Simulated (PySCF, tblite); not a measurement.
# CH₅GeO₅P, a small gas-phase stand-in for a defect centre: NMR shifts, core binding energies and electronic excitations, part 2 of 2

tblite 0.8.0 and PySCF 2.14.0. Atoms count from 0, parts from 1. The steps go on from the part before.

## (5) Core holes by ΔSCF: SCAN, X2C

The job: settings as JSON, then the geometry in Å.

```
{"job": {"kind": "xps", "holes": 5}, "charge": 0, "multiplicity": 1}
Ge     1.545046    -1.042877     1.160758
O      0.411061    -0.106587     2.177411
C     -0.710420     0.636087     1.824314
O      1.526689     0.288212    -0.474727
P      0.440699    -0.524728    -1.202818
O      0.120241    -1.681332    -0.248691
O      0.854340    -1.096659    -2.628047
O     -0.807883     0.399596    -1.606214
H     -0.437300     1.548393     1.255750
H     -1.431824     0.044484     1.228100
H     -1.233649     0.969010     2.735656
H      0.793008    -0.438968    -3.332897
H     -1.059811     0.987995    -0.881235
```

With the program's defaults for keys left out, this is: delta-SCF UKS SCAN, pcX-2 on the ionised atom, pcseg-1 elsewhere, spin-free X2C.

Log:

```text
ground state, core basis on atom 1 (O), 185 functions
  cycle   1  E = -2853.13746620  |g| = 1.42e+00
  cycle   2  E = -2851.58057752  |g| = 3.02e+00
  cycle   3  E = -2853.41712319  |g| = 6.84e-01
  cycle   4  E = -2853.50818649  |g| = 1.41e-01
  cycle   5  E = -2853.51054495  |g| = 8.45e-02
  cycle   6  E = -2853.51177778  |g| = 3.06e-02
  cycle   7  E = -2853.51196610  |g| = 7.46e-03
  cycle   8  E = -2853.51197164  |g| = 4.54e-03
  cycle   9  E = -2853.51197196  |g| = 1.55e-03
  cycle  10  E = -2853.51197279  |g| = 3.72e-04
  E(ground) = -2853.69019685 Eh
hole in O 1s of atom 1
  cycle   1  E = -2832.91331463  |g| = 2.24e+00
  cycle   2  E = -2832.29236511  |g| = 2.31e+00
  cycle   3  E = -2833.68259301  |g| = 4.76e-01
  cycle   4  E = -2833.70953993  |g| = 3.41e-01
  cycle   5  E = -2833.75635255  |g| = 1.04e-01
  cycle   6  E = -2833.76016612  |g| = 3.13e-02
  cycle   7  E = -2833.76053165  |g| = 1.03e-02
  cycle   8  E = -2833.76056314  |g| = 4.85e-03
  cycle   9  E = -2833.76056884  |g| = 2.57e-03
  cycle  10  E = -2833.76057434  |g| = 8.85e-04
  cycle  11  E = -2833.76057354  |g| = 2.31e-04
  E(ion) = -2833.93963798 Eh   <S^2> = 0.7634   hole on atom = 1.000   binding energy = 537.440 eV
ground state, core basis on atom 2 (C), 185 functions
  cycle   1  E = -2853.48052506  |g| = 1.00e-01
  cycle   2  E = -2853.47507619  |g| = 1.85e-01
  cycle   3  E = -2853.48171255  |g| = 2.38e-02
  cycle   4  E = -2853.48180659  |g| = 1.12e-02
  cycle   5  E = -2853.48183193  |g| = 2.08e-03
  cycle   6  E = -2853.48183170  |g| = 5.19e-04
  cycle   7  E = -2853.48183306  |g| = 9.40e-05
  E(ground) = -2853.66131369 Eh
hole in C 1s of atom 2
  cycle   1  E = -2842.18349086  |g| = 1.50e+00
  cycle   2  E = -2840.47690626  |g| = 2.30e+00
  cycle   3  E = -2842.50145520  |g| = 7.16e-01
  cycle   4  E = -2842.63412595  |g| = 5.26e-01
  cycle   5  E = -2842.73405130  |g| = 1.17e-01
  cycle   6  E = -2842.73877218  |g| = 5.11e-02
  cycle   7  E = -2842.73970190  |g| = 2.33e-02
  cycle   8  E = -2842.73991498  |g| = 5.42e-03
  cycle   9  E = -2842.73993139  |g| = 2.81e-03
  cycle  10  E = -2842.73993790  |g| = 2.28e-03
  cycle  11  E = -2842.73993778  |g| = 1.51e-03
  cycle  12  E = -2842.73993605  |g| = 2.95e-04
  E(ion) = -2842.91883455 Eh   <S^2> = 0.7728   hole on atom = 1.000   binding energy = 292.318 eV
ground state, core basis on atom 3 (O), 185 functions
  cycle   1  E = -2853.51240204  |g| = 1.12e-01
  cycle   2  E = -2853.50874966  |g| = 1.56e-01
  cycle   3  E = -2853.51241909  |g| = 6.48e-02
  cycle   4  E = -2853.51312830  |g| = 1.83e-02
  cycle   5  E = -2853.51319546  |g| = 4.54e-03
  cycle   6  E = -2853.51319769  |g| = 9.66e-04
  cycle   7  E = -2853.51319648  |g| = 3.24e-04
  E(ground) = -2853.69013578 Eh
hole in O 1s of atom 3
  cycle   1  E = -2832.90369791  |g| = 2.24e+00
  cycle   2  E = -2832.07177992  |g| = 2.42e+00
  cycle   3  E = -2833.53929264  |g| = 7.39e-01
  cycle   4  E = -2833.60678005  |g| = 6.02e-01
  cycle   5  E = -2833.74064182  |g| = 1.52e-01
  cycle   6  E = -2833.74827882  |g| = 6.53e-02
  cycle   7  E = -2833.74980247  |g| = 9.37e-03
  cycle   8  E = -2833.74984079  |g| = 3.94e-03
  cycle   9  E = -2833.74984588  |g| = 2.81e-03
  cycle  10  E = -2833.74984997  |g| = 8.12e-04
  cycle  11  E = -2833.74984973  |g| = 6.48e-04
  cycle  12  E = -2833.74985042  |g| = 9.17e-05
  E(ion) = -2833.92893057 Eh   <S^2> = 0.7643   hole on atom = 1.000   binding energy = 537.730 eV
ground state, core basis on atom 4 (P), 196 functions
  cycle   1  E = -2853.64359148  |g| = 3.58e-01
  cycle   2  E = -2853.63694948  |g| = 2.19e-01
  cycle   3  E = -2853.63098304  |g| = 2.75e-01
  cycle   4  E = -2853.64529346  |g| = 4.94e-02
  cycle   5  E = -2853.64574319  |g| = 9.71e-03
  cycle   6  E = -2853.64575881  |g| = 3.09e-03
  cycle   7  E = -2853.64575858  |g| = 9.88e-04
  cycle   8  E = -2853.64576084  |g| = 4.65e-04
  E(ground) = -2853.79260197 Eh
hole in P 2p of atom 4
  cycle   1  E = -2848.08682994  |g| = 1.41e+00
  cycle   2  E = -2846.74806542  |g| = 2.18e+00
  cycle   3  E = -2848.23060590  |g| = 7.18e-01
  cycle   4  E = -2848.40282516  |g| = 3.74e-01
  cycle   5  E = -2848.44631452  |g| = 1.66e-01
  cycle   6  E = -2848.45650696  |g| = 6.15e-02
  cycle   7  E = -2848.45789027  |g| = 2.33e-02
  cycle   8  E = -2848.45805337  |g| = 1.25e-02
  cycle   9  E = -2848.45811199  |g| = 1.84e-03
  cycle  10  E = -2848.45811111  |g| = 2.40e-03
  cycle  11  E = -2848.45811382  |g| = 3.17e-04
  E(ion) = -2848.61739129 Eh   <S^2> = 0.7529   hole on atom = 1.002   binding energy = 140.825 eV
  2p3/2 = 140.496 eV   2p1/2 = 141.387 eV
ground state, core basis on atom 5 (O), 185 functions
  cycle   1  E = -2853.51200187  |g| = 1.26e-01
  cycle   2  E = -2853.50761491  |g| = 1.73e-01
  cycle   3  E = -2853.51244076  |g| = 7.28e-02
  cycle   4  E = -2853.51327757  |g| = 2.82e-02
  cycle   5  E = -2853.51343565  |g| = 5.09e-03
  cycle   6  E = -2853.51344194  |g| = 1.51e-03
  cycle   7  E = -2853.51344044  |g| = 6.17e-04
  cycle   8  E = -2853.51344529  |g| = 1.21e-04
  E(ground) = -2853.69064174 Eh
hole in O 1s of atom 5
  cycle   1  E = -2832.90399413  |g| = 2.24e+00
  cycle   2  E = -2832.11697630  |g| = 2.40e+00
  cycle   3  E = -2833.55011541  |g| = 7.16e-01
  cycle   4  E = -2833.59216800  |g| = 6.25e-01
  cycle   5  E = -2833.73965442  |g| = 1.45e-01
  cycle   6  E = -2833.74644442  |g| = 6.61e-02
  cycle   7  E = -2833.74799121  |g| = 1.17e-02
  cycle   8  E = -2833.74803511  |g| = 7.83e-03
  cycle   9  E = -2833.74805340  |g| = 2.86e-03
  cycle  10  E = -2833.74805798  |g| = 1.50e-03
  cycle  11  E = -2833.74806025  |g| = 5.19e-04
  cycle  12  E = -2833.74805881  |g| = 8.76e-05
  E(ion) = -2833.92719877 Eh   <S^2> = 0.7643   hole on atom = 1.000   binding energy = 537.791 eV
```

It took 68 s on 1 thread of Arm Neoverse V1, shared host; peak memory 0.74 GiB.

Binding energies by hole, beside the orbital energy of the ground state; the difference holds orbital relaxation and, for a density functional, its self-interaction error:

```csv
hole,stands for,environment,ΔSCF (eV; 2p as the shell's mean),−ε (eV),⟨S²⟩
O1s on O1,O1,"oxygen bonded to C, Ge",537.44,516.5,0.763
C1s on C2,C2,"carbon bonded to O, 3 H",292.32,275.1,0.773
O1s on O3,O3,"oxygen bonded to Ge, P",537.73,516.8,0.764
P2p on P4,P4,phosphorus bonded to 4 O,140.79,129.3,0.753
O1s on O5,O5,,537.79,516.8,0.764
```

With the spin-orbit splitting: P4 2p3/2 140.50, 2p1/2 141.39 eV. The table gives each 2p level as the mean over the whole 2p shell (two parts 2p3/2, one part 2p1/2), which differs a little from the single hole in the log.

## (6) Excited states and response: CAM-B3LYP/def2-SVPD

Settings changed since step 5:

```diff
@@ -1,2 +1,2 @@
-{"job": {"kind": "xps", "holes": 5}, "charge": 0, "multiplicity": 1}
+{"job": {"kind": "uv", "xc": "CAM-B3LYP", "basis": "def2-SVPD", "nstates": 6, "ntriplets": 2, "ip": true}, "charge": 0, "multiplicity": 1}
 Ge     1.545046    -1.042877     1.160758
```

Level: TDDFT CAM-B3LYP/def2-SVPD, vertical, gas phase, core orbitals frozen in the response.

Log:

```text
coarse grid: 57272 points
cycle   1  E = -2834.7206526162  dE =  9.330e-01  |g| = 1.426e+00  |ddm| = 5.919e+00
cycle   2  E = -2834.4480779829  dE =  2.726e-01  |g| = 1.904e+00  |ddm| = 7.616e+00
cycle   3  E = -2835.0884936617  dE = -6.404e-01  |g| = 1.669e-01  |ddm| = 3.534e+00
cycle   4  E = -2835.0927353325  dE = -4.242e-03  |g| = 7.337e-02  |ddm| = 4.151e-01
cycle   5  E = -2835.0937153744  dE = -9.800e-04  |g| = 1.153e-02  |ddm| = 9.310e-02
cycle   6  E = -2835.0937358540  dE = -2.048e-05  |g| = 6.191e-03  |ddm| = 2.300e-02
cycle   7  E = -2835.0937430028  dE = -7.149e-06  |g| = 1.438e-03  |ddm| = 8.840e-03
final grid: 119072 points
cycle   8  E = -2835.0937513003  dE =  2.807e-08  |g| = 1.922e-03  |ddm| = 6.925e-03
cycle   9  E = -2835.0937504568  dE =  8.435e-07  |g| = 2.907e-03  |ddm| = 4.979e-03
cycle  10  E = -2835.0937519796  dE = -1.523e-06  |g| = 1.735e-04  |ddm| = 2.991e-03
cycle  11  E = -2835.0937519852  dE = -5.668e-09  |g| = 5.243e-05  |ddm| = 2.717e-04
cycle  12  E = -2835.0937519860  dE = -7.731e-10  |g| = 2.867e-05  |ddm| = 1.664e-04
converged SCF energy = -2835.0937519860

Static polarisability (au): isotropic 79.464, principal 64.988 82.295 91.109

Singlet excitations
state   eV       nm        f      main configurations
  1   6.1605    201.3   0.09900   H->L 0.59, H->L+1 0.35
  2   6.7304    184.2   0.04035   H-1->L 0.62, H-1->L+1 0.30
  3   6.8837    180.1   0.23064   H->L+1 0.46, H->L 0.26, H->L+3 0.15
  4   7.0614    175.6   0.02158   H-2->L 0.57, H-2->L+1 0.32
  5   7.1550    173.3   0.01157   H-1->L+1 0.46, H-1->L 0.23, H-1->L+2 0.15
  6   7.6055    163.0   0.05320   H->L+3 0.70, H->L+1 0.10

Triplet excitations (Tamm-Dancoff, eV): 4.5943 5.5488
Vertical ionisation energy (delta-SCF) = 10.0203 eV
```

It took 6.8 min on 1 thread of Arm Neoverse V1, shared host; peak memory 1.3 GiB.

Frontier orbitals and where they lie:

```csv
orbital,eV,atoms
HOMO−3,-10.84,"O3 42 %, O5 35 %, O7 9 %"
HOMO−2,-10.23,"O1 52 %, C2 14 %, Ge0 6 %"
HOMO−1,-9.71,"O1 59 %, C2 14 %, H8 7 %"
HOMO,-9.10,"Ge0 53 %, O1 18 %, O3 10 %"
LUMO,0.21,"Ge0 38 %, O3 12 %, O1 10 %"
LUMO+1,0.26,"Ge0 29 %, O6 10 %, O5 10 %"
LUMO+2,1.14,"O6 24 %, O7 17 %, H11 16 %"
```

With each of the 6 states as a Gaussian band of 0.4 eV half-width at 1/e, the curve within the window shown has maxima at 180 nm (ε 12,000) L/(mol cm). Beyond the last state computed it falls off for lack of states. The curve at chosen wavelengths:

nm, ε (L/mol/cm) and a bar:
```
      157       1265 ##
      160       2038 ####
      162       2520 #####
      165       3262 #######
      168       4407 ##########
      170       5597 #############
      173       7954 ####################
      175       9608 ########################
      178      11481 #############################
      181      11974 ##############################
      183      11476 #############################
      186       9892 #########################
      189       8025 ####################
      191       6957 #################
      194       5830 ##############
      197       5196 ############
      199       4914 ############
      202       4498 ###########
      205       3948 #########
      207       3497 ########
      210       2746 ######
      212       2245 #####
      215       1564 ###
      218       1018 ##
      220        738 #
      223        434
```

Ground-state properties from the same run:

```csv
property,computed
dipole moment (D),2.90
polarisability (Å³),11.78
HOMO–LUMO gap (eV),9.31
−ε(HOMO) (eV),9.10
```

## (7) What came out

This closing draws on all 2 parts.

| quantity | value |
| --- | --- |
| point group | C1 |
| rotational constants (main isotopes) | 2.18, 1.02, 0.80 GHz |
| ¹³C shifts against TMS (PBE0/pcSseg-1) | 49.2 ppm |
| ¹H shifts against TMS (PBE0/pcSseg-1) | 4.18, 4.01, 3.90, 3.73, 3.51 ppm |
| ⁷³Ge shifts against GeMe4 (PBE0/pcSseg-1) | -184 ppm |
| ¹⁷O shifts against H2O (PBE0/pcSseg-1) | 198.9, 187.1, 129.1, 122.6, 102.5 ppm |
| ³¹P shifts against H3PO4 (PBE0/pcSseg-1) | 6.8 ppm |
| potential on the surface of density 0.002 e/bohr³, 1st and 99th percentile | -1.44 V and 2.96 V |
| O1s binding energies, SCAN/pcX-2 (standing for 3 of 5 atoms) | O5 537.79, O3 537.73, O1 537.44 eV |
| C1s binding energies, SCAN/pcX-2 | C2 292.32 eV |
| P2p binding energies, SCAN/pcX-2 | P4 140.79 eV |
| lowest singlet (CAM-B3LYP/def2-SVPD) | 6.16 eV (201 nm), f = 0.099 |
| brightest single state of those computed | state 3, 6.88 eV, f = 0.231 |
| lowest triplet | 4.59 eV |
| vertical ionisation energy (ΔSCF) | 10.02 eV |

In words: The start of the PBE0/def2-SVP relaxation was shaken at random by about 0.01 Å, so part of the energy gained, and of the first lengths quoted, undoes that. Relaxing lowered the energy by 0.231 eV in 14 steps; the close pair that moved most is Ge0–O5, from 2.199 to 2.103 Å (PBE0/def2-SVP). In this geometry the neighbours of Ge0, O5 aren't those of the formula as drawn (a contact has closed or a bond stretched), so the shifts belong to this structure. Hydrogens of an XH3 group are listed apart at this fixed geometry; free rotation makes them one line at their mean. At PBE0/pcSseg-1: Shielding is most anisotropic at Ge0 (span 919 ppm, paramagnetic term -1239 ppm). At SCAN/pcX-2: O5 binds its O1s electron 0.35 eV more tightly than O1 (oxygen bonded to C, Ge). Only 3 of the 5 O atoms are covered by sound results. Spin-orbit coupling is left out, which matters for shieldings and couplings at and beside the heavy atoms. A capped cluster stands for the solid here, so long-range fields and strain are missing, and bands or shifts of the capping hydrogens have no counterpart in it.
